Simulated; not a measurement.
# GeC₂ (singlet): trial inputs and their diagnosis

2 inputs are run for GeC₂ (singlet) as typed; the log has to tell whether the result can be used and what must change.

Program: an electronic-structure code, Gaussian basis. Level of theory: the settings change from run to run. These are calculated values, not measurements.

23 further runs of the same task are left out: 10 that didn't finish, 13 set aside as unsound or not needed.

## 1. The system

The geometry is a PBE0/def2-TZVP stationary point (not a proven minimum) of the parent state, kept for this charge and spin. No spin-orbit coupling is included. The filled d shell of Ge may be among the frozen orbitals whatever the setting's name suggests; the logs give the count.

3 atoms, charge 0, spin multiplicity 1.

Atoms are counted from 1 here; the program's logs count them from 0.

Bond lengths: C1–C2 1.234 Å, C2–Ge3 1.890 Å. Angles: C1–C2–Ge3 180.0°.

## 2. Attempt 1

File in.yaml:

```yaml
crystal:
  periodic: [false, false, false]
  atoms:
    - {symbol: C, position_ang: [0.000000, 0.000000, -1.452500]}
    - {symbol: C, position_ang: [0.000000, 0.000000, -0.218800]}
    - {symbol: Ge, position_ang: [0.000000, 0.000000, 1.671300]}
basis:
  gaussian: {orbitals: cc-pVDZ}
correlation: {method: sc_nevpt2, electrons: outside_noble_gas, active_space: {window: {electrons: 2, orbitals: 2}}}
magnetization: {spin_polarized: true, initial_magnetization: 0}
```

Run with:

```console
$ dft run in.yaml --threads 1 --pin off --events-out ev --progress --plain --max-ram 2393MiB
```

Standard output:

```text
Error: invalid value for `correlation.active_space`: it starts from restricted Hartree–Fock orbitals; set hamiltonian.xc: hf without magnetization.spin_polarized
```

Run time: 0.03 s. Hardware: 1 thread of Arm Neoverse V1, shared host.

What is wrong: The run was refused. An active space is asked on unrestricted orbitals. To mend it, drop spin_polarized: true.

## 3. Attempt 2

File in.yaml:

```yaml
crystal:
  periodic: [false, false, false]
  atoms:
    - {symbol: C, position_ang: [0.000000, 0.000000, -1.452500]}
    - {symbol: C, position_ang: [0.000000, 0.000000, -0.218800]}
    - {symbol: Ge, position_ang: [0.000000, 0.000000, 1.671300]}
basis:
  gaussian: {orbitals: cc-pVDZ}
magnetization: {spin_polarized: false, initial_magnetization: 1}
hamiltonian: {xc: {name: PBE}}
correlation: {method: bccd, electrons: outside_noble_gas}
```

Launched as before.

Standard output:

```text
Error: a molecule whose nuclei and cores have a total charge of 44 cannot have a net charge of 0 together with 1 unpaired electrons
```

Run time: 0.03 s. Hardware: 1 thread of Arm Neoverse V1, shared host.

**Diagnosis.** The run was refused. The number of unpaired electrons doesn't fit the electron count. Cure: make charge and initial_magnetization agree.

## 4. Summary

| attempt | level | ended | cause | time |
| --- | --- | --- | --- | --- |
| 1 | NEVPT2(2,2)/cc-pVDZ | refused | an active space is asked on unrestricted orbitals | 0.03 s |
| 2 | BCCD/cc-pVDZ | refused | the number of unpaired electrons doesn't fit the electron count | 0.03 s |

2 refused.
